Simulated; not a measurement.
# Ca: what a guessed cell relaxes into

Where does this trial cell of Ca go when cell and atoms are let free?

Program: an electronic-structure code. Level of theory: DFT PBE, scalar-relativistic, plane waves, PAW. These are calculated values, not measurements.

## Step 1: The structure to begin with

Symmetry: P6_3/mmc, No. 194, hexagonal system. Conventional cell: a = 7.297 Å, b = 7.297 Å, c = 6.166 Å, α = 90.00°, β = 90.00°, γ = 120.00°. Ca (site symmetry mm2) is surrounded by 4 Ca at 2.99 to 3.18 Å.

Structure file:

```
CELL_PARAMETERS angstrom
7.29734 0.00000 0.00000
-3.64867 6.31968 0.00000
0.00000 0.00000 6.16642
ATOMIC_POSITIONS crystal
Ca 0.46993 0.53007 0.25000
Ca 0.46993 0.93985 0.25000
Ca 0.06015 0.53007 0.25000
Ca 0.53007 0.46993 0.75000
Ca 0.53007 0.06015 0.75000
Ca 0.93985 0.46993 0.75000
```

The cell is invented: random cell by space group and Wyckoff sites (P6_3/mmc, No. 194). Lengths come from tabulated atomic sizes and are only a guess.

## Step 2: A first look at the guess

input.yaml reads:

```yaml
crystal:
  lattice:
    - [7.29734037, 0.0, 0.0]
    - [-3.64867019, 6.31968214, 0.0]
    - [0.0, 0.0, 6.16642127]
  atoms:
    - { symbol: Ca, position: [0.46992579, 0.53007421, 0.25] }
    - { symbol: Ca, position: [0.46992579, 0.93985157, 0.25] }
    - { symbol: Ca, position: [0.06014843, 0.53007421, 0.25] }
    - { symbol: Ca, position: [0.53007421, 0.46992579, 0.75] }
    - { symbol: Ca, position: [0.53007421, 0.06014843, 0.75] }
    - { symbol: Ca, position: [0.93985157, 0.46992579, 0.75] }
basis:
  ecutwfc: 420
kpoints:
  mp_grid: { grid: [3, 3, 4] }
hamiltonian:
  xc: pbe
scf:
  occupations: { method: gaussian, width: 0.1 }
  lower_state_search: "off"
output:
  forces: true
  stress: true
  eigenvalues: true
```

On the command line:

```bash
$ dft run input.yaml --threads 1 --pin off --max-ram 2560MiB --backend cpu --events-out ev --progress --plain --runs-dir out
```

The log of the run, cut to the lines that bear on the results:

```text
Warning: RAYON_NUM_THREADS=1 ignored (pool sized by the plan → 1); use --threads N
[...]
Pseudopotentials: kind: paw
Pseudopotential: Ca, paw, valence charge 10, recommended cutoff 420 eV (normal), Ca.paw
Functional definition: PBE
[...]
Crystal: 6 atoms, lattice volume = 284.376 Å³
Basis set: ecut = 420 eV, 5517 PW (Γ), exchange–correlation on 100×100×90 points (8 copies of the dense FFT grid, shifted against one another)
Bands: 36, of which v1, the nominal top of the filled ones, is band 30 counted from 1 (29 counted from 0)
Symmetry: 24 space group operations
Space group: P63/mmc (ITA 194), of the structure as read, at distance tolerance 6.6e-5 Å
k-points: 9 of 36
[...]
SCF converged after 8 iterations
Free energy (F): -10894.276991 eV
[...]
E sigma→0 (E₀):  -10894.253306 eV
Entropy (-TS):   -0.047371 eV (-7.895 meV/atom)
Fermi energy:    3.899483 eV
[...]
--- Forces (eV/Å), atoms counted from 1 ---
  atom   1  Ca     2.16441528    -1.24962574     0.00000000
  atom   2  Ca    -0.00000000     2.49925148     0.00000000
  atom   3  Ca    -2.16441528    -1.24962574     0.00000000
  atom   4  Ca    -2.16441528     1.24962574     0.00000000
  atom   5  Ca     0.00000000    -2.49925148     0.00000000
  atom   6  Ca     2.16441528     1.24962574     0.00000000
[...]
--- Stress (GPa, compression-positive) ---
        2.976194      -0.000000       0.000000
       -0.000000       2.976194       0.000000
        0.000000       0.000000       6.193838
  P = ⅓ Tr σ = 4.0487 GPa (40.487 kbar)
--- Band table (eV; the first three rows and the last of 9) ---
[...]
```

Wall time 5.3 s (1 thread of Arm Neoverse V2, shared host); peak memory 0.43 GiB.

Read-out: pressure 4.0 GPa, largest force 2.50 eV/Å, gap on this mesh none (metal). A cheap, loose relaxation comes first.

## Step 3: Rough relaxation on the coarse mesh

input.yaml: that of step 2 with these lines changed.

```diff
@@ -25 +25,6 @@
   eigenvalues: true
+relax:
+  adjacent_minimum: "off"
+  f_tol: 0.04
+  max_steps: 70
+  cell: { stress_tol: 0.4 }
```

On the command line:

```bash
$ dft run input.yaml --threads 1 --pin off --max-ram 2560MiB --backend cpu --events-out ev --progress --plain --runs-dir out
```

The log of the run:

```text
Warning: RAYON_NUM_THREADS=1 ignored (pool sized by the plan → 1); use --threads N
Engine: dft, aarch64-unknown-linux-gnu
[... 3 set-up lines as earlier in the session ...]
  parameter kappa = 0.804
  parameter beta = 0.06672455060314922
  exchange = pbe_x(kappa = kappa, mu = beta*pi^2/3)
  correlation = pbe_c(beta = beta)
Crystal: 6 atoms, lattice volume = 284.376 Å³
Basis set: ecut = 420 eV, 5517 PW (Γ), exchange–correlation on 100×100×90 points (8 copies of the dense FFT grid, shifted against one another)
Bands: 36, of which v1, the nominal top of the filled ones, is band 30 counted from 1 (29 counted from 0)
[... 2 set-up lines as earlier in the session ...]
k-points: 9 of 36
Non-local potential: Ca, projectors of the file, l = 0: 3, l = 1: 2, l = 2: 2
PAW form: soft (Blöchl's): semilocal exchange-correlation on the pseudo side does not see the compensation charge
PAW one-centre angular grid: Ca, 110 points (default); XC on 64 Gauss nodes
Initial density: superposition of atomic densities (neutral atoms: chi_scale 0, normalization atom), corrected by the library's trained network
Initial wavefunctions: pseudopotential atomic-orbital guess
Functional: x = pbe(κ = 0.804, μ = 0.2195149727645171), c = pbe(β = 0.06672455060314922)
SCF iter   1: F=—  HF=-10894.267218 eV  |F-HF|=—  |Δ(HF+E_count)|=         —  Δρ=2.86e-3  dr2=9.05e-2  ethr=1.77e-3  ⟨swp⟩=11.1  Hψ=1651  notcnv=0
preconditioner: auto → LDOS  [metal: Δε(μ)=0.090 eV  Ē_g=1.685 eV  σ=0.100 eV  W_gap=0.47  n_scr=46 (ndim 8)  ℏωp=7.6 eV  f_vac=0.060  D(μ)=9.71/eV (n_scr^D=70)  β→1.0]
SCF iter   2: F=—  HF=-10894.277228 eV  |F-HF|=—  |Δ(HF+E_count)|=   1.00e-2  Δρ=2.23e-3  dr2=2.48e-2  ethr=1.51e-4  ⟨swp⟩=2.7  Hψ=671  notcnv=0
SCF iter   3: F=—  HF=-10894.277688 eV  |F-HF|=—  |Δ(HF+E_count)|=   4.60e-4  Δρ=1.11e-3  dr2=8.34e-3  ethr=4.14e-5  ⟨swp⟩=2.0  Hψ=551  notcnv=0
SCF iter   4: F=—  HF=-10894.277114 eV  |F-HF|=—  |Δ(HF+E_count)|=   5.74e-4  Δρ=3.68e-4  dr2=1.44e-3  ethr=1.39e-5  ⟨swp⟩=2.2  Hψ=543  notcnv=0
SCF iter   5: F=—  HF=-10894.277090 eV  |F-HF|=—  |Δ(HF+E_count)|=   2.46e-5  Δρ=1.08e-4  dr2=7.18e-5  ethr=2.40e-6  ⟨swp⟩=2.0  Hψ=380  notcnv=0
SCF iter   6: F=—  HF=-10894.276989 eV  |F-HF|=—  |Δ(HF+E_count)|=   1.01e-4  Δρ=2.90e-5  dr2=1.60e-6  ethr=1.20e-7  ⟨swp⟩=3.0  Hψ=605  notcnv=0
SCF iter   7: F=—  HF=-10894.276991 eV  |F-HF|=—  |Δ(HF+E_count)|=   1.98e-6  Δρ=1.01e-5  dr2=1.84e-7  ethr=2.66e-9  ⟨swp⟩=2.0  Hψ=381  notcnv=0
SCF iter   8: F=-10894.276991 eV  HF=-10894.276991 eV  |F-HF|=6.57e-9  |Δ(HF+E_count)|=   2.16e-7  Δρ=1.93e-6  dr2=7.98e-9  ethr=1.67e-10  ⟨swp⟩=8.8  Hψ=1471  notcnv=0
SCF 1 converged in 8 iterations: F = -10894.276991 eV  dr2 = 7.98e-9
relax step   1: F+E_penalty+E_count = -10894.27699095 eV  Δ(F+E_penalty+E_count) = +0.000e0 eV  max|allowed force component| = 2.499e0 eV/Å  Δτ_max = 0.0000 Å  P = +4.049 GPa  Ω = 284.376 Å³  (8 SCF iters, dr2 threshold 1.00e-7 eV, accepted)
Crystal: 6 atoms, lattice volume = 292.516 Å³
Basis set: ecut = 420 eV, 5709 PW (Γ), exchange–correlation on 100×100×90 points (8 copies of the dense FFT grid, shifted against one another)
Initial density: handed on by an earlier stage of this run
Initial wavefunctions: those handed on with the density
iter 1 solved again at ethr=3.16e-4 eV; its pass at ethr=3.10e-3 eV (dr2=1.90e-1 eV) is discarded
SCF iter   1: F=—  HF=-10896.749433 eV  |F-HF|=—  |Δ(HF+E_count)|=         —  Δρ=6.02e-3  dr2=1.84e-1  ethr=3.16e-4  ⟨swp⟩=1.3  Hψ=1796  notcnv=0
preconditioner: auto → LDOS  [insulator: Δε(μ)=0.118 eV  Ē_g=1.828 eV  σ=0.100 eV  W_gap=0.55  n_scr=46 (ndim 8)  ℏωp=7.5 eV  f_vac=0.023  D(μ)=11.91/eV (n_scr^D=94)  ε∞_Penn≈17.9  β→1.0]
SCF iter   2: F=—  HF=-10896.717444 eV  |F-HF|=—  |Δ(HF+E_count)|=   3.20e-2  Δρ=2.37e-3  dr2=2.44e-2  ethr=3.06e-4  ⟨swp⟩=2.9  Hψ=602  notcnv=0
SCF iter   3: F=—  HF=-10896.718422 eV  |F-HF|=—  |Δ(HF+E_count)|=   9.78e-4  Δρ=9.70e-4  dr2=3.30e-3  ethr=4.07e-5  ⟨swp⟩=2.0  Hψ=560  notcnv=0
SCF iter   4: F=—  HF=-10896.718145 eV  |F-HF|=—  |Δ(HF+E_count)|=   2.77e-4  Δρ=2.89e-4  dr2=2.73e-4  ethr=5.50e-6  ⟨swp⟩=2.0  Hψ=536  notcnv=0
SCF iter   5: F=—  HF=-10896.718215 eV  |F-HF|=—  |Δ(HF+E_count)|=   6.96e-5  Δρ=9.27e-5  dr2=2.21e-5  ethr=4.55e-7  ⟨swp⟩=3.0  Hψ=566  notcnv=0
SCF iter   6: F=—  HF=-10896.718227 eV  |F-HF|=—  |Δ(HF+E_count)|=   1.16e-5  Δρ=1.98e-5  dr2=1.44e-6  ethr=3.69e-8  ⟨swp⟩=2.9  Hψ=636  notcnv=0
SCF iter   7: F=-10896.718228 eV  HF=-10896.718228 eV  |F-HF|=3.94e-8  |Δ(HF+E_count)|=   1.30e-6  Δρ=4.97e-6  dr2=8.22e-8  ethr=1.00e-9  ⟨swp⟩=9.9  Hψ=1484  notcnv=0
SCF 2 converged in 7 iterations: F = -10896.718228 eV  dr2 = 8.22e-8
relax step   2: F+E_penalty+E_count = -10896.71822797 eV  Δ(F+E_penalty+E_count) = -2.441e0 eV  max|allowed force component| = 1.130e0 eV/Å  Δτ_max = 0.1948 Å  P = +2.207 GPa  Ω = 292.516 Å³  energy of the carried Pulay correction = -2.541e-4 eV  (7 SCF iters, dr2 threshold 6.00e-7 eV, accepted)
Crystal: 6 atoms, lattice volume = 300.759 Å³
Basis set: ecut = 420 eV, 5891 PW (Γ), exchange–correlation on 100×100×90 points (8 copies of the dense FFT grid, shifted against one another)
iter 1 solved again at ethr=1.02e-4 eV; its pass at ethr=3.10e-3 eV (dr2=6.09e-2 eV) is discarded
SCF iter   1: F=—  HF=-10897.681143 eV  |F-HF|=—  |Δ(HF+E_count)|=         —  Δρ=3.44e-3  dr2=5.91e-2  ethr=1.02e-4  ⟨swp⟩=2.0  Hψ=2045  notcnv=0
preconditioner: auto → LDOS  [metal: Δε(μ)=0.098 eV  Ē_g=1.852 eV  σ=0.100 eV  W_gap=0.48  n_scr=46 (ndim 8)  ℏωp=7.4 eV  f_vac=0.017  D(μ)=9.00/eV (n_scr^D=70)  β→1.0]
SCF iter   2: F=—  HF=-10897.669239 eV  |F-HF|=—  |Δ(HF+E_count)|=   1.19e-2  Δρ=1.10e-3  dr2=5.88e-3  ethr=9.85e-5  ⟨swp⟩=2.3  Hψ=533  notcnv=0
SCF iter   3: F=—  HF=-10897.668748 eV  |F-HF|=—  |Δ(HF+E_count)|=   4.91e-4  Δρ=5.42e-4  dr2=1.08e-3  ethr=9.79e-6  ⟨swp⟩=2.0  Hψ=543  notcnv=0
SCF iter   4: F=—  HF=-10897.668453 eV  |F-HF|=—  |Δ(HF+E_count)|=   2.95e-4  Δρ=1.20e-4  dr2=7.32e-5  ethr=1.80e-6  ⟨swp⟩=2.0  Hψ=525  notcnv=0
SCF iter   5: F=—  HF=-10897.668376 eV  |F-HF|=—  |Δ(HF+E_count)|=   7.74e-5  Δρ=3.33e-5  dr2=4.19e-6  ethr=1.22e-7  ⟨swp⟩=3.0  Hψ=539  notcnv=0
SCF iter   6: F=-10897.668377 eV  HF=-10897.668377 eV  |F-HF|=1.96e-8  |Δ(HF+E_count)|=   1.04e-6  Δρ=7.75e-6  dr2=3.96e-7  ethr=1.00e-9  ⟨swp⟩=11.1  Hψ=1743  notcnv=0
SCF 3 converged in 6 iterations: F = -10897.668377 eV  dr2 = 3.96e-7
relax step   3: F+E_penalty+E_count = -10897.66837663 eV  Δ(F+E_penalty+E_count) = -9.501e-1 eV  max|allowed force component| = 3.555e-1 eV/Å  Δτ_max = 0.1301 Å  P = +1.300 GPa  Ω = 300.759 Å³  energy of the carried Pulay correction = -5.043e-4 eV  (6 SCF iters, dr2 threshold 6.00e-7 eV, accepted)
Crystal: 6 atoms, lattice volume = 313.249 Å³
Basis set: ecut = 420 eV, 6095 PW (Γ), exchange–correlation on 100×100×90 points (8 copies of the dense FFT grid, shifted against one another)
iter 1 solved again at ethr=5.44e-5 eV; its pass at ethr=3.10e-3 eV (dr2=3.27e-2 eV) is discarded
SCF iter   1: F=—  HF=-10897.901165 eV  |F-HF|=—  |Δ(HF+E_count)|=         —  Δρ=2.04e-3  dr2=3.45e-2  ethr=5.44e-5  ⟨swp⟩=2.4  Hψ=1987  notcnv=0
preconditioner: auto → LDOS  [metal: Δε(μ)=0.070 eV  Ē_g=1.834 eV  σ=0.100 eV  W_gap=0.34  n_scr=58 (ndim 8)  ℏωp=7.3 eV  f_vac=0.014  D(μ)=7.94/eV (n_scr^D=58)  β→1.0]
SCF iter   2: F=—  HF=-10897.892883 eV  |F-HF|=—  |Δ(HF+E_count)|=   8.28e-3  Δρ=6.80e-4  dr2=2.47e-3  ethr=5.44e-5  ⟨swp⟩=3.0  Hψ=622  notcnv=0
SCF iter   3: F=—  HF=-10897.892941 eV  |F-HF|=—  |Δ(HF+E_count)|=   5.82e-5  Δρ=4.12e-4  dr2=8.42e-4  ethr=4.11e-6  ⟨swp⟩=2.0  Hψ=543  notcnv=0
SCF iter   4: F=—  HF=-10897.892707 eV  |F-HF|=—  |Δ(HF+E_count)|=   2.34e-4  Δρ=1.12e-4  dr2=1.07e-4  ethr=1.40e-6  ⟨swp⟩=2.0  Hψ=513  notcnv=0
SCF iter   5: F=—  HF=-10897.892563 eV  |F-HF|=—  |Δ(HF+E_count)|=   1.44e-4  Δρ=2.91e-5  dr2=7.05e-6  ethr=1.78e-7  ⟨swp⟩=2.1  Hψ=383  notcnv=0
SCF iter   6: F=-10897.892563 eV  HF=-10897.892563 eV  |F-HF|=1.95e-9  |Δ(HF+E_count)|=   7.76e-8  Δρ=7.53e-6  dr2=4.08e-7  ethr=1.00e-9  ⟨swp⟩=8.9  Hψ=1774  notcnv=0
SCF 4 converged in 6 iterations: F = -10897.892563 eV  dr2 = 4.08e-7
relax step   4: F+E_penalty+E_count = -10897.89256325 eV  Δ(F+E_penalty+E_count) = -2.242e-1 eV  max|allowed force component| = 4.383e-2 eV/Å  Δτ_max = 0.0618 Å  P = +0.603 GPa  Ω = 313.249 Å³  energy of the carried Pulay correction = -8.702e-4 eV  (6 SCF iters, dr2 threshold 6.00e-7 eV, accepted)
Crystal: 6 atoms, lattice volume = 323.554 Å³
Basis set: ecut = 420 eV, 6263 PW (Γ), exchange–correlation on 100×100×90 points (8 copies of the dense FFT grid, shifted against one another)
iter 1 solved again at ethr=1.07e-5 eV; its pass at ethr=3.10e-3 eV (dr2=6.43e-3 eV) is discarded
SCF iter   1: F=—  HF=-10897.921819 eV  |F-HF|=—  |Δ(HF+E_count)|=         —  Δρ=6.95e-4  dr2=6.37e-3  ethr=1.07e-5  ⟨swp⟩=2.2  Hψ=1608  notcnv=0
preconditioner: auto → LDOS  [metal: Δε(μ)=0.027 eV  Ē_g=1.849 eV  σ=0.100 eV  W_gap=0.15  n_scr=58 (ndim 8)  ℏωp=7.2 eV  f_vac=0.018  D(μ)=8.34/eV (n_scr^D=58)  β→1.0]
SCF iter   2: F=—  HF=-10897.920393 eV  |F-HF|=—  |Δ(HF+E_count)|=   1.43e-3  Δρ=2.45e-4  dr2=3.56e-4  ethr=1.06e-5  ⟨swp⟩=2.0  Hψ=381  notcnv=0
SCF iter   3: F=—  HF=-10897.920305 eV  |F-HF|=—  |Δ(HF+E_count)|=   8.84e-5  Δρ=1.24e-4  dr2=7.52e-5  ethr=5.94e-7  ⟨swp⟩=2.9  Hψ=688  notcnv=0
SCF iter   4: F=—  HF=-10897.920286 eV  |F-HF|=—  |Δ(HF+E_count)|=   1.88e-5  Δρ=4.02e-5  dr2=7.02e-6  ethr=1.25e-7  ⟨swp⟩=2.0  Hψ=546  notcnv=0
SCF iter   5: F=-10897.920284 eV  HF=-10897.920285 eV  |F-HF|=2.77e-7  |Δ(HF+E_count)|=   1.84e-6  Δρ=1.20e-5  dr2=5.41e-7  ethr=1.00e-9  ⟨swp⟩=7.4  Hψ=1581  notcnv=0
SCF 5 converged in 5 iterations: F = -10897.920284 eV  dr2 = 5.41e-7
relax step   5: F+E_penalty+E_count = -10897.92028423 eV  Δ(F+E_penalty+E_count) = -2.772e-2 eV  max|allowed force component| = 3.676e-5 eV/Å  Δτ_max = 0.0066 Å  P = +0.253 GPa  Ω = 323.554 Å³  energy of the carried Pulay correction = -1.161e-3 eV  (5 SCF iters, dr2 threshold 6.00e-7 eV, accepted)
Basis set: ecut = 420 eV, 6263 PW (Γ), exchange–correlation on 100×100×96 points (8 copies of the dense FFT grid, shifted against one another)
Initial wavefunctions: pseudopotential atomic-orbital guess (no wavefunctions were taken with the density)
iter 1 solved again at ethr=2.34e-6 eV; its pass at ethr=3.10e-3 eV (dr2=1.40e-3 eV) is discarded
SCF iter   1: F=—  HF=-10897.923380 eV  |F-HF|=—  |Δ(HF+E_count)|=         —  Δρ=1.00e-4  dr2=4.38e-6  ethr=2.34e-6  ⟨swp⟩=8.9  Hψ=2599  notcnv=0
eigensolver tolerance schedule: the retry pair's looser diagonalisation over-reported the residual by 319.78 of it (diagonalisation noise at 0.32 of the residual, at the tolerance the schedule requests for it); recorded, not acted on — ethr = c·dr2/N_el stays at c = 1.0e-1
preconditioner: auto → LDOS  [metal: Δε(μ)=0.026 eV  Ē_g=1.850 eV  σ=0.100 eV  W_gap=0.15  n_scr=58 (ndim 8)  ℏωp=7.2 eV  f_vac=0.022  D(μ)=8.31/eV (n_scr^D=58)  β→1.0]
SCF iter   2: F=—  HF=-10897.923339 eV  |F-HF|=—  |Δ(HF+E_count)|=   4.07e-5  Δρ=1.17e-5  dr2=5.26e-7  ethr=7.29e-9  ⟨swp⟩=2.8  Hψ=612  notcnv=0
SCF iter   3: F=—  HF=-10897.923339 eV  |F-HF|=—  |Δ(HF+E_count)|=   1.22e-7  Δρ=5.96e-6  dr2=1.24e-7  ethr=8.76e-10  ⟨swp⟩=2.0  Hψ=553  notcnv=0
SCF iter   4: F=—  HF=-10897.923339 eV  |F-HF|=—  |Δ(HF+E_count)|=   3.80e-8  Δρ=1.45e-6  dr2=8.15e-9  ethr=2.07e-10  ⟨swp⟩=2.1  Hψ=538  notcnv=0
SCF iter   5: F=-10897.923339 eV  HF=-10897.923339 eV  |F-HF|=1.02e-10  |Δ(HF+E_count)|=  2.55e-11  Δρ=5.00e-7  dr2=1.42e-9  ethr=6.40e-12  ⟨swp⟩=10.8  Hψ=1266  notcnv=0
the search or the solves at the SCF's close seem to have found levels that the self-consistency loop had missed (the run counts 2). By its estimate they hold under 1e-12 electrons; where the run keeps them, the occupations were computed again with them
SCF 6 converged in 5 iterations: F = -10897.923339 eV  dr2 = 1.42e-9
relax step   6: F+E_penalty+E_count = -10897.92333889 eV  Δ(F+E_penalty+E_count) = -3.055e-3 eV  max|allowed force component| = 9.540e-5 eV/Å  Δτ_max = 0.0000 Å  P = +0.269 GPa  Ω = 323.554 Å³  stress off target by 3.11e-1 GPa  SCF on the basis re-selected at this cell (its energy is not comparable with the rows above)  (5 SCF iters)
basis re-selected at this cell: Δ(F+E_penalty+E_count) = -3.055e-3 eV, ΔP = +0.016 GPa vs the last step (what re-selecting the basis moved, of the pressure what is left beyond the Pulay correction that the steps carried, after the strain that the cell walked since its last selection, with what the two solves' SCF thresholds leave and, on support functions, any second-order correction that the steps lacked; it is no measure of the basis error at this ecutwfc). The dense FFT grid was sized anew with the basis: this SCF ran on 50×50×48 points, the steps before it on 50×50×45, so part of this shift can come from that change (see relax.cell in the input reference). This SCF's stress stands 3.11e-1 GPa from its target on what of the cell is left free (relax.cell.stress_tol is 4.00e-1 GPa) and its largest allowed force component is 9.54e-5 eV/Å (relax.f_tol is 4.00e-2 eV/Å): within both
SCF converged after 5 iterations
Free energy (F): -10897.923339 eV
Harris-Foulkes:  -10897.923339 eV  (|F-HF|=1.02e-10)
Internal energy: -10897.881778 eV  (E = F + TS)
E sigma→0 (E₀):  -10897.902559 eV
Entropy (-TS):   -0.041561 eV (-6.927 meV/atom)
Fermi energy:    3.223434 eV
--- Per-component energies (eV) ---
  E_band       = -1170.202974
  E_kinetic    = 1651.052105
  E_local      = -6054.475386  (includes V_loc(G=0)·N_el)
  E_nonlocal   = 382.595171
  E_hartree    = 2125.372853
  E_xc         = -813.035812
  E_vxc        = -1013.231261  (∫ρ·V_xc dr)
  E_paw        = -5149.508717  (= ΣΔE_a)
  E_vpaw       = -386.890517  (= ΣTr[D̂ρ^β])
  E_aug_tail   = -0.000037  (compensation charges beyond the density's cutoff)
  E_ewald      = -3039.881956
  E_smearing   = -0.041561  (= −TS)
  E_closure    = 0.000000  (closes the sum)
  Σ components = -10897.923339   (vs F -10897.923339, Δ=0.00e0)
--- Forces (eV/Å), atoms counted from 1 ---
  atom   1  Ca     0.00008262    -0.00004770     0.00000000
  atom   2  Ca    -0.00000000     0.00009540     0.00000000
  atom   3  Ca    -0.00008262    -0.00004770     0.00000000
  atom   4  Ca    -0.00008262     0.00004770     0.00000000
  atom   5  Ca     0.00000000    -0.00009540     0.00000000
  atom   6  Ca     0.00008262     0.00004770     0.00000000
  max |Σ_I F_I| component: 1.36e-20 eV/Å
--- Stress (GPa, compression-positive) ---
        0.311419      -0.000000       0.000000
       -0.000000       0.311419       0.000000
        0.000000       0.000000       0.183036
  P = ⅓ Tr σ = 0.2686 GPa (2.686 kbar)
--- Band table (eV; the first three rows and the last of 9) ---
  k-point 0: bands = ["-39.1735", "-39.1568", "-39.1562", "-39.1562", "-39.1401", "-39.1401", "-20.2489", "-20.2489", "-20.2383", "-20.2272", "-20.2272", "-20.2189", "-20.2113", "-20.2113", "-20.1933", "-20.1662", "-20.1487", "-20.0433", "-20.0343", "-20.0343", "-20.0254", "-20.0254", "-20.0172", "-20.0172", "-0.3137", "2.2835", "2.6907", "2.6907", "2.8413", "2.9660", "3.1106", "3.2089", "3.7357", "3.7357", "4.0398", "4.0601"]
  k-point 1: bands = ["-39.1710", "-39.1593", "-39.1539", "-39.1539", "-39.1424", "-39.1424", "-20.2457", "-20.2457", "-20.2304", "-20.2304", "-20.2151", "-20.2102", "-20.1970", "-20.1845", "-20.1845", "-20.1637", "-20.1513", "-20.0723", "-20.0531", "-20.0531", "-20.0318", "-20.0318", "-20.0197", "-20.0197", "-0.0968", "1.4469", "2.8866", "2.9289", "2.9289", "3.0778", "3.3299", "3.6433", "3.7942", "3.7942", "4.0272", "4.0272"]
  k-point 2: bands = ["-39.1652", "-39.1652", "-39.1482", "-39.1482", "-39.1482", "-39.1482", "-20.2381", "-20.2381", "-20.2381", "-20.2381", "-20.2061", "-20.2061", "-20.1575", "-20.1575", "-20.1418", "-20.1418", "-20.1192", "-20.1192", "-20.1192", "-20.1192", "-20.0258", "-20.0258", "-20.0258", "-20.0258", "0.5217", "0.5217", "2.9884", "2.9884", "3.5329", "3.5329", "3.5329", "3.5329", "3.6391", "3.6391", "3.9235", "3.9235"]
  k-point 8: bands = ["-39.1567", "-39.1567", "-39.1567", "-39.1567", "-39.1482", "-39.1482", "-20.2270", "-20.2270", "-20.1996", "-20.1996", "-20.1996", "-20.1996", "-20.1309", "-20.1309", "-20.1309", "-20.1309", "-20.1192", "-20.1192", "-20.1147", "-20.1147", "-20.1147", "-20.1147", "-20.0375", "-20.0375", "1.5233", "1.5233", "1.5233", "1.5233", "2.5264", "2.5264", "4.0247", "4.0247", "4.0247", "4.0247", "4.5328", "4.5328"]
--- Relaxed structure (5 steps of the walk, 5 accepted, 1 SCFs on fresh bases) ---
  F+E_penalty+E_count = -10897.92333889 eV   max|allowed force component| = 9.540e-5 eV/Å   (the final SCF, on the basis selected at the relaxed cell)
  cell:  # Å, volume = 323.5545 Å³
    - [7.2733614495141445, 2.8772656603199295e-9, 0.0]
    - [-3.6366807272488573, 6.298915784747025, 0.0]
    - [0.0, 0.0, 7.062304461168185]
  atoms:
    - { symbol: Ca, position: [0.49999877741228044, 0.5000012225877196, 0.25] }
    - { symbol: Ca, position: [0.4999987774122805, 0.999997554824561, 0.25] }
    - { symbol: Ca, position: [2.44517543923628e-6, 0.5000012225877196, 0.25] }
    - { symbol: Ca, position: [0.5000012225877197, 0.49999877741228044, 0.75] }
    - { symbol: Ca, position: [0.5000012225877197, 2.445175439161151e-6, 0.75] }
    - { symbol: Ca, position: [0.9999975548245608, 0.49999877741228044, 0.75] }
```

Run time: 34 s. Hardware: 1 thread of Arm Neoverse V2, shared host; peak memory 0.47 GiB.

Step by step:

| step | energy from step 1 (eV/cell) | largest force component (eV/Å) | pressure (GPa) | volume (Å³) |
| --- | --- | --- | --- | --- |
| 1 | 0.0000 | 2.4993 | 4.05 | 284.38 |
| 2 | -2.4412 | 1.1303 | 2.21 | 292.52 |
| 3 | -3.3914 | 0.3555 | 1.30 | 300.76 |
| 4 | -3.6156 | 0.0438 | 0.60 | 313.25 |
| 5 | -3.6433 | 0.0000 | 0.25 | 323.55 |
| 6 | -3.6463 | 0.0001 | 0.27 | 323.55 |

Step 1 is the start. Step 6 repeats the geometry before it on a plane-wave basis chosen anew for that cell, so its energy need not be comparable with the rows above.

|  | before | after | change |
| --- | --- | --- | --- |
| a (Å) | 7.297 | 7.273 | -0.3 % |
| b (Å) | 7.297 | 7.273 | -0.3 % |
| c (Å) | 6.166 | 7.062 | +14.5 % |
| volume (Å³/atom) | 47.40 | 53.93 | +13.8 % |
| shortest distance (Å) | 2.990 | 3.531 | +18.1 % |
| space group (0.01 Å) | P6_3/mmc | P6/mmm | changed |

(Part 1 of 2 ends here.)
